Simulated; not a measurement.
# Se3O: one candidate structure, part 3 of 4

Aim: relax Se3O from this start, Na3As type (P6_3/mmc, No. 194), and see where it ends.

DFT PBE, scalar-relativistic, plane waves, PAW.

## Step 4: Full relaxation (candidate A)


Contents of input.yaml:

```yaml
crystal:
  lattice:
    - [3.897910063, 0.0, 0.0]
    - [-1.9489550315, 3.3756891362, 0.0]
    - [0.0, 0.0, 10.8058592509]
  atoms:
    - { symbol: Se, position: [0.0, 0.0, 0.25] }
    - { symbol: Se, position: [0.0, 0.0, 0.75] }
    - { symbol: Se, position: [0.3333333333, 0.6666666667, 0.5664918857] }
    - { symbol: Se, position: [0.6666666667, 0.3333333333, 0.0664918857] }
    - { symbol: Se, position: [0.3333333333, 0.6666666667, 0.9335081143] }
    - { symbol: Se, position: [0.6666666667, 0.3333333333, 0.4335081143] }
    - { symbol: O, position: [0.3333333333, 0.6666666667, 0.25] }
    - { symbol: O, position: [0.6666666667, 0.3333333333, 0.75] }
basis:
  ecutwfc: 420
kpoints:
  mp_grid: { grid: [12, 12, 4] }
hamiltonian:
  xc: pbe
scf:
  occupations: { method: gaussian, width: 0.1 }
output:
  forces: true
  stress: true
  eigenvalues: true
relax:
  adjacent_minimum: "off"
  f_tol: 0.01
  max_steps: 80
  cell: { stress_tol: 0.05 }
```

The run is started by

```sh
$ dft run input.yaml --threads 1 --pin off --max-ram 2560MiB --backend cpu --events-out ev --progress --plain --runs-dir out
```

Log:

```text
Warning: RAYON_NUM_THREADS=1 ignored (pool sized by the plan → 1); use --threads N
Engine: dft, x86_64-unknown-linux-gnu
Pseudopotentials: kind: paw
Pseudopotential: Se, paw, valence charge 16, recommended cutoff 420 eV (normal), Se.paw
Pseudopotential: O, paw, valence charge 6, recommended cutoff 420 eV (normal), O.paw
Functional definition: PBE
  parameter kappa = 0.804
  parameter beta = 0.06672455060314922
  exchange = pbe_x(kappa = kappa, mu = beta*pi^2/3)
  correlation = pbe_c(beta = beta)
Crystal: 8 atoms, lattice volume = 142.185 Å³
Basis set: ecut = 420 eV, 2797 PW (Γ), exchange–correlation on 54×54×150 points (8 copies of the dense FFT grid, shifted against one another)
Bands: 65, of which v1, the nominal top of the filled ones, is band 54 counted from 1 (53 counted from 0)
Symmetry: 24 space group operations
Space group: P63/mmc (ITA 194), of the structure as read, at distance tolerance 5.2e-5 Å
k-points: 57 of 576
Non-local potential: Se, projectors of the file, l = 0: 2, l = 1: 2, l = 2: 3, l = 3: 1
Non-local potential: O, projectors of the file, l = 0: 2, l = 1: 2, l = 2: 1
PAW form: soft (Blöchl's): semilocal exchange-correlation on the pseudo side does not see the compensation charge
PAW one-centre angular grid: Se, 590 points (default); XC on 64 Gauss nodes
PAW one-centre angular grid: O, 110 points (default); XC on 64 Gauss nodes
Initial density: superposition of atomic densities (neutral atoms: chi_scale 0, normalization atom), corrected by the library's trained network
Initial wavefunctions: pseudopotential atomic-orbital guess
Functional: x = pbe(κ = 0.804, μ = 0.2195149727645171), c = pbe(β = 0.06672455060314922)
SCF iter   1: F=—  HF=-33941.208746 eV  |F-HF|=—  |Δ(HF+E_count)|=         —  Δρ=5.59e-3  dr2=4.84e-2  ethr=1.77e-3  ⟨swp⟩=6.9  Hψ=13420  notcnv=0
preconditioner: auto → Kerker (q_TF=auto, 2.606 Å⁻¹)  [metal: Δε(μ)=0.010 eV  Ē_g=10.148 eV  σ=0.100 eV  W_gap=0.06  n_scr=50 (ndim 8)  ℏωp=21.6 eV  f_vac=0.007  D(μ)=5.27/eV (n_scr^D=50)]
SCF iter   2: F=—  HF=-33941.201947 eV  |F-HF|=—  |Δ(HF+E_count)|=   6.80e-3  Δρ=3.12e-3  dr2=1.61e-2  ethr=4.48e-5  ⟨swp⟩=1.0  Hψ=4275  notcnv=0  defer=1
SCF iter   3: F=—  HF=-33941.200643 eV  |F-HF|=—  |Δ(HF+E_count)|=   1.30e-3  Δρ=5.32e-4  dr2=4.58e-4  ethr=1.49e-5  ⟨swp⟩=2.5  Hψ=5183  notcnv=0  defer=1
SCF iter   4: F=—  HF=-33941.200374 eV  |F-HF|=—  |Δ(HF+E_count)|=   2.69e-4  Δρ=2.92e-4  dr2=1.14e-4  ethr=4.24e-7  ⟨swp⟩=2.0  Hψ=5970  notcnv=0  defer=1
SCF iter   5: F=—  HF=-33941.200365 eV  |F-HF|=—  |Δ(HF+E_count)|=   8.93e-6  Δρ=7.18e-5  dr2=9.76e-6  ethr=1.06e-7  ⟨swp⟩=2.0  Hψ=4703  notcnv=0  defer=1
SCF iter   6: F=—  HF=-33941.200390 eV  |F-HF|=—  |Δ(HF+E_count)|=   2.46e-5  Δρ=2.32e-5  dr2=1.09e-6  ethr=9.04e-9  ⟨swp⟩=2.0  Hψ=6171  notcnv=0  defer=1
SCF iter   7: F=—  HF=-33941.200390 eV  |F-HF|=—  |Δ(HF+E_count)|=   1.77e-7  Δρ=9.87e-6  dr2=2.91e-7  ethr=1.01e-9  ⟨swp⟩=2.0  Hψ=6636  notcnv=0  defer=1
SCF iter   8: F=-33941.200390 eV  HF=-33941.200390 eV  |F-HF|=2.84e-8  |Δ(HF+E_count)|=   1.11e-7  Δρ=4.08e-6  dr2=6.23e-8  ethr=9.26e-11  ⟨swp⟩=9.2  Hψ=16069  notcnv=0
SCF 1 converged in 8 iterations: F = -33941.200390 eV  dr2 = 6.23e-8
relax step   1: F+E_penalty+E_count = -33941.20038996 eV  Δ(F+E_penalty+E_count) = +0.000e0 eV  max|allowed force component| = 5.569e-2 eV/Å  Δτ_max = 0.0000 Å  P = -0.471 GPa  Ω = 142.185 Å³  (8 SCF iters, dr2 threshold 1.00e-7 eV, accepted)
Crystal: 8 atoms, lattice volume = 140.594 Å³
Basis set: ecut = 420 eV, 2783 PW (Γ), exchange–correlation on 54×54×150 points (8 copies of the dense FFT grid, shifted against one another)
Initial density: handed on by an earlier stage of this run
Initial wavefunctions: those handed on with the density
iter 1 solved again at ethr=2.48e-6 eV; its pass at ethr=3.10e-3 eV (dr2=2.68e-3 eV) is discarded
SCF iter   1: F=—  HF=-33941.205098 eV  |F-HF|=—  |Δ(HF+E_count)|=         —  Δρ=1.11e-3  dr2=2.56e-3  ethr=2.48e-6  ⟨swp⟩=2.0  Hψ=15510  notcnv=0
preconditioner: auto → Kerker (q_TF=auto, 2.611 Å⁻¹)  [metal: Δε(μ)=0.018 eV  Ē_g=10.187 eV  σ=0.100 eV  W_gap=0.10  n_scr=50 (ndim 8)  ℏωp=21.7 eV  f_vac=0.006  D(μ)=5.42/eV (n_scr^D=50)]
SCF iter   2: F=—  HF=-33941.204838 eV  |F-HF|=—  |Δ(HF+E_count)|=   2.60e-4  Δρ=6.37e-4  dr2=1.10e-3  ethr=2.37e-6  ⟨swp⟩=1.0  Hψ=3705  notcnv=0
SCF iter   3: F=—  HF=-33941.204673 eV  |F-HF|=—  |Δ(HF+E_count)|=   1.65e-4  Δρ=1.15e-4  dr2=5.74e-5  ethr=1.02e-6  ⟨swp⟩=2.0  Hψ=4074  notcnv=0
SCF iter   4: F=—  HF=-33941.204689 eV  |F-HF|=—  |Δ(HF+E_count)|=   1.62e-5  Δρ=4.57e-5  dr2=3.56e-6  ethr=5.32e-8  ⟨swp⟩=2.4  Hψ=5886  notcnv=0
iter 5 did not close the SCF: its close was put off for the readings that it lacked (scf_convergence_deferred on its scf_iter line)
SCF iter   5: F=-33941.204689 eV  HF=-33941.204689 eV  |F-HF|=9.65e-8  |Δ(HF+E_count)|=   8.38e-7  Δρ=1.76e-5  dr2=5.48e-7  ethr=3.30e-9  ⟨swp⟩=2.0  Hψ=6059  notcnv=0
SCF iter   6: F=-33941.204689 eV  HF=-33941.204689 eV  |F-HF|=1.77e-8  |Δ(HF+E_count)|=   1.75e-8  Δρ=5.63e-6  dr2=7.19e-8  ethr=5.08e-10  ⟨swp⟩=3.1  Hψ=11852  notcnv=0
SCF 2 converged in 6 iterations: F = -33941.204689 eV  dr2 = 7.19e-8
relax step   2: F+E_penalty+E_count = -33941.20468860 eV  Δ(F+E_penalty+E_count) = -4.299e-3 eV  max|allowed force component| = 5.980e-4 eV/Å  Δτ_max = 0.0134 Å  P = +0.268 GPa  Ω = 140.594 Å³  energy of the carried Pulay correction = +1.814e-3 eV  (6 SCF iters, dr2 threshold 8.00e-7 eV, accepted)
Crystal: 8 atoms, lattice volume = 141.189 Å³
Basis set: ecut = 420 eV, 2785 PW (Γ), exchange–correlation on 54×54×150 points (8 copies of the dense FFT grid, shifted against one another)
iter 1 solved again at ethr=6.90e-8 eV; its pass at ethr=3.10e-3 eV (dr2=7.45e-5 eV) is discarded
SCF iter   1: F=—  HF=-33941.204518 eV  |F-HF|=—  |Δ(HF+E_count)|=         —  Δρ=2.26e-4  dr2=6.45e-5  ethr=6.90e-8  ⟨swp⟩=3.3  Hψ=17512  notcnv=0
preconditioner: auto → Kerker (q_TF=auto, 2.609 Å⁻¹)  [metal: Δε(μ)=0.015 eV  Ē_g=10.168 eV  σ=0.100 eV  W_gap=0.09  n_scr=50 (ndim 8)  ℏωp=21.7 eV  f_vac=0.006  D(μ)=5.41/eV (n_scr^D=50)]
SCF iter   2: F=—  HF=-33941.204534 eV  |F-HF|=—  |Δ(HF+E_count)|=   1.59e-5  Δρ=1.27e-4  dr2=2.38e-5  ethr=5.97e-8  ⟨swp⟩=1.0  Hψ=3705  notcnv=0
SCF iter   3: F=—  HF=-33941.204533 eV  |F-HF|=—  |Δ(HF+E_count)|=   8.47e-7  Δρ=2.36e-5  dr2=1.30e-6  ethr=2.21e-8  ⟨swp⟩=2.0  Hψ=4247  notcnv=0
iter 4 did not close the SCF: its close was put off for the readings that it lacked (scf_convergence_deferred on its scf_iter line)
SCF iter   4: F=-33941.204533 eV  HF=-33941.204533 eV  |F-HF|=1.83e-8  |Δ(HF+E_count)|=   1.05e-7  Δρ=9.83e-6  dr2=1.41e-7  ethr=1.20e-9  ⟨swp⟩=2.0  Hψ=6084  notcnv=0
iter 5 did not close the SCF: its close was put off for the readings that it lacked (scf_convergence_deferred on its scf_iter line)
SCF iter   5: F=-33941.204533 eV  HF=-33941.204533 eV  |F-HF|=4.45e-9  |Δ(HF+E_count)|=   3.57e-8  Δρ=2.53e-6  dr2=1.14e-8  ethr=1.31e-10  ⟨swp⟩=2.0  Hψ=6129  notcnv=0
SCF iter   6: F=-33941.204533 eV  HF=-33941.204533 eV  |F-HF|=1.02e-10  |Δ(HF+E_count)|=   6.43e-9  Δρ=7.00e-7  dr2=1.41e-9  ethr=1.05e-11  ⟨swp⟩=2.8  Hψ=10743  notcnv=0
SCF 3 converged in 6 iterations: F = -33941.204533 eV  dr2 = 1.41e-9
relax step   3: F+E_penalty+E_count = -33941.20453338 eV  Δ(F+E_penalty+E_count) = +1.552e-4 eV  max|allowed force component| = 2.242e-3 eV/Å  Δτ_max = 0.0019 Å  P = -0.020 GPa  Ω = 141.189 Å³  energy of the carried Pulay correction = +1.133e-3 eV  (6 SCF iters, dr2 threshold 2.20e-7 eV, accepted)
[... 10 lines left out ...]
relax step   4: F+E_penalty+E_count = -33941.20338611 eV  Δ(F+E_penalty+E_count) = +1.147e-3 eV  max|allowed force component| = 2.282e-3 eV/Å  Δτ_max = 0.0000 Å  P = -0.032 GPa  Ω = 141.189 Å³  stress off target by 5.98e-2 GPa  SCF on the basis re-selected at this cell (its energy is not comparable with the rows above)  (6 SCF iters)
[... 12 lines left out ...]
relax step   5: F+E_penalty+E_count = -33941.20338066 eV  Δ(F+E_penalty+E_count) = +5.442e-6 eV  max|allowed force component| = 2.830e-3 eV/Å  Δτ_max = 0.0000 Å  P = -0.019 GPa  Ω = 141.198 Å³  energy of the carried Pulay correction = -3.652e-5 eV  (6 SCF iters, dr2 threshold 8.94e-9 eV, accepted)
iter 1 solved again at ethr=3.32e-8 eV; its pass at ethr=3.10e-3 eV (dr2=3.58e-5 eV) is discarded
SCF iter   1: F=—  HF=-33941.203171 eV  |F-HF|=—  |Δ(HF+E_count)|=         —  Δρ=1.38e-4  dr2=5.57e-7  ethr=3.32e-8  ⟨swp⟩=3.0  Hψ=22933  notcnv=0
preconditioner: auto → Kerker (q_TF=auto, 2.609 Å⁻¹)  [metal: Δε(μ)=0.016 eV  Ē_g=10.169 eV  σ=0.100 eV  W_gap=0.09  n_scr=50 (ndim 8)  ℏωp=21.7 eV  f_vac=0.007  D(μ)=5.42/eV (n_scr^D=50)]
SCF iter   2: F=—  HF=-33941.203384 eV  |F-HF|=—  |Δ(HF+E_count)|=   2.13e-4  Δρ=7.01e-5  dr2=1.43e-7  ethr=5.16e-10  ⟨swp⟩=1.8  Hψ=4894  notcnv=0
SCF iter   3: F=—  HF=-33941.203452 eV  |F-HF|=—  |Δ(HF+E_count)|=   6.79e-5  Δρ=6.96e-7  dr2=2.70e-10  ethr=1.33e-10  ⟨swp⟩=2.0  Hψ=4514  notcnv=0
SCF iter   4: F=—  HF=-33941.203452 eV  |F-HF|=—  |Δ(HF+E_count)|=   2.88e-9  Δρ=2.28e-7  dr2=1.09e-10  ethr=1.00e-12  ⟨swp⟩=2.0  Hψ=6798  notcnv=0
iter 5 did not close the SCF: its close was put off for the readings that it lacked (scf_convergence_deferred on its scf_iter line)
SCF iter   5: F=-33941.203452 eV  HF=-33941.203452 eV  |F-HF|=7.28e-12  |Δ(HF+E_count)|=  1.46e-10  Δρ=1.15e-7  dr2=4.71e-11  ethr=1.00e-12  ⟨swp⟩=1.0  Hψ=3705  notcnv=0
iter 6 did not close the SCF: its close was put off for the readings that it lacked (scf_convergence_deferred on its scf_iter line)
SCF iter   6: F=-33941.203452 eV  HF=-33941.203452 eV  |F-HF|=2.18e-11  |Δ(HF+E_count)|=  1.46e-11  Δρ=4.51e-8  dr2=4.83e-12  ethr=1.00e-12  ⟨swp⟩=1.0  Hψ=3705  notcnv=0
iter 7 did not close the SCF: its close was put off for the readings that it lacked (scf_convergence_deferred on its scf_iter line)
SCF iter   7: F=-33941.203452 eV  HF=-33941.203452 eV  |F-HF|=7.28e-12  |Δ(HF+E_count)|=  7.28e-12  Δρ=1.03e-8  dr2=2.03e-13  ethr=1.00e-12  ⟨swp⟩=1.0  Hψ=3705  notcnv=0
iter 8 did not close the SCF: its close was put off for the readings that it lacked (scf_convergence_deferred on its scf_iter line)
SCF iter   8: F=-33941.203452 eV  HF=-33941.203452 eV  |F-HF|=0.00e0  |Δ(HF+E_count)|=  1.46e-11  Δρ=4.16e-9  dr2=4.03e-14  ethr=1.00e-12  ⟨swp⟩=1.0  Hψ=3705  notcnv=0
SCF iter   9: F=-33941.203452 eV  HF=-33941.203452 eV  |F-HF|=0.00e0  |Δ(HF+E_count)|=  1.46e-11  Δρ=9.24e-10  dr2=1.65e-15  ethr=1.00e-12  ⟨swp⟩=2.0  Hψ=8797  notcnv=0
SCF 6 converged in 9 iterations: F = -33941.203452 eV  dr2 = 1.65e-15
relax step   6: F+E_penalty+E_count = -33941.20345185 eV  Δ(F+E_penalty+E_count) = -7.119e-5 eV  max|allowed force component| = 2.827e-3 eV/Å  Δτ_max = 0.0000 Å  P = -0.019 GPa  Ω = 141.198 Å³  stress off target by 3.15e-2 GPa  SCF on the basis re-selected at this cell (its energy is not comparable with the rows above)  (9 SCF iters)
basis re-selected at this cell: Δ(F+E_penalty+E_count) = -7.119e-5 eV, ΔP = +0.000 GPa vs the last step (what re-selecting the basis moved, of the pressure what is left beyond the Pulay correction that the steps carried, after the strain that the cell walked since its last selection, with what the two solves' SCF thresholds leave and, on support functions, any second-order correction that the steps lacked; it is no measure of the basis error at this ecutwfc). This SCF's stress stands 3.15e-2 GPa from its target on what of the cell is left free (relax.cell.stress_tol is 5.00e-2 GPa) and its largest allowed force component is 2.83e-3 eV/Å (relax.f_tol is 1.00e-2 eV/Å): within both
SCF converged after 9 iterations
Free energy (F): -33941.203452 eV
Harris-Foulkes:  -33941.203452 eV  (|F-HF|=0.00e0)
Internal energy: -33941.176356 eV  (E = F + TS)
E sigma→0 (E₀):  -33941.189904 eV
Entropy (-TS):   -0.027095 eV (-3.387 meV/atom)
Fermi energy:    10.391522 eV
--- Per-component energies (eV) ---
  E_band       = -2153.861518
  E_kinetic    = 1040.286705
  E_local      = -13428.322867  (includes V_loc(G=0)·N_el)
  E_nonlocal   = -3463.380649
  E_hartree    = 6619.232828
  E_xc         = -765.771228
  E_vxc        = -768.224053  (∫ρ·V_xc dr)
  E_paw        = -11790.142894  (= ΣΔE_a)
  E_vpaw       = 1227.312637  (= ΣTr[D̂ρ^β])
  E_aug_tail   = 0.001053  (compensation charges beyond the density's cutoff)
  E_ewald      = -12153.079305
  E_smearing   = -0.027095  (= −TS)
  E_closure    = 0.000000  (closes the sum)
  Σ components = -33941.203452   (vs F -33941.203452, Δ=0.00e0)
--- Forces (eV/Å), atoms counted from 1 ---
  atom   1  Se    -0.00000000    -0.00000000     0.00000000
  atom   2  Se     0.00000000     0.00000000    -0.00000000
  atom   3  Se    -0.00000000    -0.00000000    -0.00282713
  atom   4  Se     0.00000000     0.00000000    -0.00282713
  atom   5  Se    -0.00000000    -0.00000000     0.00282713
  atom   6  Se     0.00000000     0.00000000     0.00282713
  atom   7  O      0.00000000     0.00000000     0.00000000
  atom   8  O     -0.00000000    -0.00000000    -0.00000000
  max |Σ_I F_I| component: 2.31e-17 eV/Å
--- Stress (GPa, compression-positive) ---
       -0.031544       0.000000       0.000000
        0.000000      -0.031544       0.000000
        0.000000       0.000000       0.005944
  P = ⅓ Tr σ = -0.0190 GPa (-0.190 kbar)
--- Band table (eV; the first three rows and the last of 57) ---
  k-point 0: bands = ["-38.8708", "-38.8708", "-38.8708", "-38.8708", "-38.7403", "-38.7403", "-38.7402", "-38.7402", "-38.6947", "-38.6947", "-38.4186", "-38.4186", "-38.4185", "-38.4185", "-38.4099", "-38.4099", "-38.4099", "-38.4099", "-38.4016", "-38.4015", "-38.3964", "-38.3964", "-38.3964", "-38.3964", "-38.3908", "-38.3907", "-38.3829", "-38.3829", "-38.3828", "-38.3828", "-8.3263", "-8.2171", "-5.2568", "-4.9759", "-2.2630", "-1.3918", "-1.1911", "0.2704", "5.5870", "5.7296", "5.7296", "5.7306", "5.7306", "6.0910", "7.0591", "7.0591", "7.3844", "7.3844", "7.9245", "8.7864", "8.7864", "9.1692", "9.5327", "10.1184", "10.1184", "10.2084", "10.7555", "10.9487", "10.9487", "11.7271", "12.4588", "12.4588", "15.4686", "16.8551", "17.9307"]
  k-point 1: bands = ["-38.8708", "-38.8708", "-38.8708", "-38.8708", "-38.7402", "-38.7402", "-38.7402", "-38.7402", "-38.6947", "-38.6947", "-38.4186", "-38.4186", "-38.4185", "-38.4185", "-38.4099", "-38.4099", "-38.4099", "-38.4099", "-38.4016", "-38.4015", "-38.3964", "-38.3964", "-38.3964", "-38.3964", "-38.3908", "-38.3907", "-38.3829", "-38.3829", "-38.3828", "-38.3828", "-8.3112", "-8.2340", "-5.2148", "-5.0162", "-2.2068", "-1.7314", "-0.7704", "0.1218", "5.6590", "5.7300", "5.7300", "5.7307", "5.7307", "6.0118", "7.0943", "7.0943", "7.3185", "7.3185", "8.0529", "8.8198", "8.9405", "8.9405", "9.8003", "9.8003", "9.8345", "10.1832", "10.8474", "11.2930", "11.2930", "11.5502", "12.2817", "12.2817", "15.7048", "16.7789", "17.9842"]
  k-point 2: bands = ["-38.8708", "-38.8708", "-38.8708", "-38.8708", "-38.7402", "-38.7402", "-38.7402", "-38.7402", "-38.6947", "-38.6947", "-38.4186", "-38.4186", "-38.4186", "-38.4186", "-38.4099", "-38.4099", "-38.4099", "-38.4099", "-38.4016", "-38.4016", "-38.3964", "-38.3964", "-38.3964", "-38.3964", "-38.3908", "-38.3908", "-38.3829", "-38.3829", "-38.3829", "-38.3829", "-8.2735", "-8.2735", "-5.1146", "-5.1146", "-2.0322", "-2.0322", "-0.2666", "-0.2666", "5.7307", "5.7307", "5.7307", "5.7307", "5.8324", "5.8324", "7.1924", "7.1924", "7.1924", "7.1924", "8.3832", "8.3832", "9.3216", "9.3216", "9.3216", "9.3216", "10.0865", "10.0865", "11.1601", "11.1601", "11.8366", "11.8366", "11.8366", "11.8366", "16.2901", "16.2901", "18.1190"]
  k-point 56: bands = ["-38.8707", "-38.8707", "-38.8704", "-38.8704", "-38.7404", "-38.7404", "-38.7403", "-38.7403", "-38.6944", "-38.6944", "-38.4187", "-38.4187", "-38.4063", "-38.4063", "-38.4063", "-38.4063", "-38.4047", "-38.4047", "-38.4006", "-38.4006", "-38.4001", "-38.4001", "-38.4001", "-38.4001", "-38.3934", "-38.3934", "-38.3933", "-38.3933", "-38.3837", "-38.3837", "-7.2924", "-7.2924", "-3.3424", "-3.3424", "-3.2143", "-3.2143", "-3.0026", "-3.0026", "3.3798", "3.3798", "4.4112", "4.4112", "5.9269", "5.9269", "6.2189", "6.2189", "7.8772", "7.8772", "8.6287", "8.6287", "8.6975", "8.6975", "9.1719", "9.1719", "11.3383", "11.3383", "12.3906", "12.3906", "12.4827", "12.4827", "14.1614", "14.1614", "17.7497", "17.7497", "18.3354"]
--- Relaxed structure (4 steps of the walk, 4 accepted, 2 SCFs on fresh bases) ---
  F+E_penalty+E_count = -33941.20345185 eV   max|allowed force component| = 2.827e-3 eV/Å   (the final SCF, on the basis selected at the relaxed cell)
  cell:  # Å, volume = 141.1982 Å³
    - [3.8852510327857037, -3.158303182067952e-33, 2.517053769390019e-34]
    - [-1.9426255163928519, 3.3647260944721467, -2.314612168077408e-19]
    - [1.6613865672015018e-34, -7.409264390004679e-19, 10.800910818999588]
  atoms:
    - { symbol: Se, position: [-3.7856560469361605e-33, 1.5407439555097887e-33, 0.25] }
    - { symbol: Se, position: [3.346303278372822e-33, -2.046300565911438e-33, 0.7499999999999999] }
    - { symbol: Se, position: [0.33333333333333326, 0.6666666666666665, 0.5675468013006769] }
    - { symbol: Se, position: [0.6666666666666665, 0.33333333333333326, 0.06754680130067699] }
    - { symbol: Se, position: [0.33333333333333326, 0.6666666666666665, 0.932453198699323] }
    - { symbol: Se, position: [0.6666666666666665, 0.33333333333333326, 0.4324531986993231] }
    - { symbol: O, position: [0.33333333333333326, 0.6666666666666665, 0.25] }
    - { symbol: O, position: [0.6666666666666665, 0.33333333333333326, 0.7499999999999999] }
```

Wall time 81 s (1 thread of Intel Xeon 6975P-C (Granite Rapids), shared host); peak memory 0.68 GiB.

The steps of the relaxation:

| step | E - E(step 1) (eV/cell) | largest force component (eV/Å) | pressure (GPa) | volume (Å³) |
| --- | --- | --- | --- | --- |
| 1 | 0.0000 | 0.0557 | -0.47 | 142.18 |
| 2 | -0.0043 | 0.0006 | 0.27 | 140.59 |
| 3 | -0.0041 | 0.0022 | -0.02 | 141.19 |
| 4 | -0.0030 | 0.0023 | -0.03 | 141.19 |
| 5 | -0.0030 | 0.0028 | -0.02 | 141.20 |
| 6 | -0.0031 | 0.0028 | -0.02 | 141.20 |

Step 1 is the start. Steps 4, 6 each repeat the geometry before them on a plane-wave basis chosen anew, so the energy can jump there without any move.

|  | before | after | change |
| --- | --- | --- | --- |
| a (Å) | 3.898 | 3.885 | -0.3 % |
| b (Å) | 3.898 | 3.885 | -0.3 % |
| c (Å) | 10.806 | 10.801 | 0.0 % |
| volume (Å³/atom) | 17.77 | 17.65 | -0.7 % |
| shortest distance (Å) | 2.250 | 2.243 | -0.3 % |
| space group (0.01 Å) | P6_3/mmc | P6_3/mmc | same |

Forces and stress were held to the start's 24 operations: a distortion of lower symmetry was not tested.

(Part 3 of 4 ends here.)
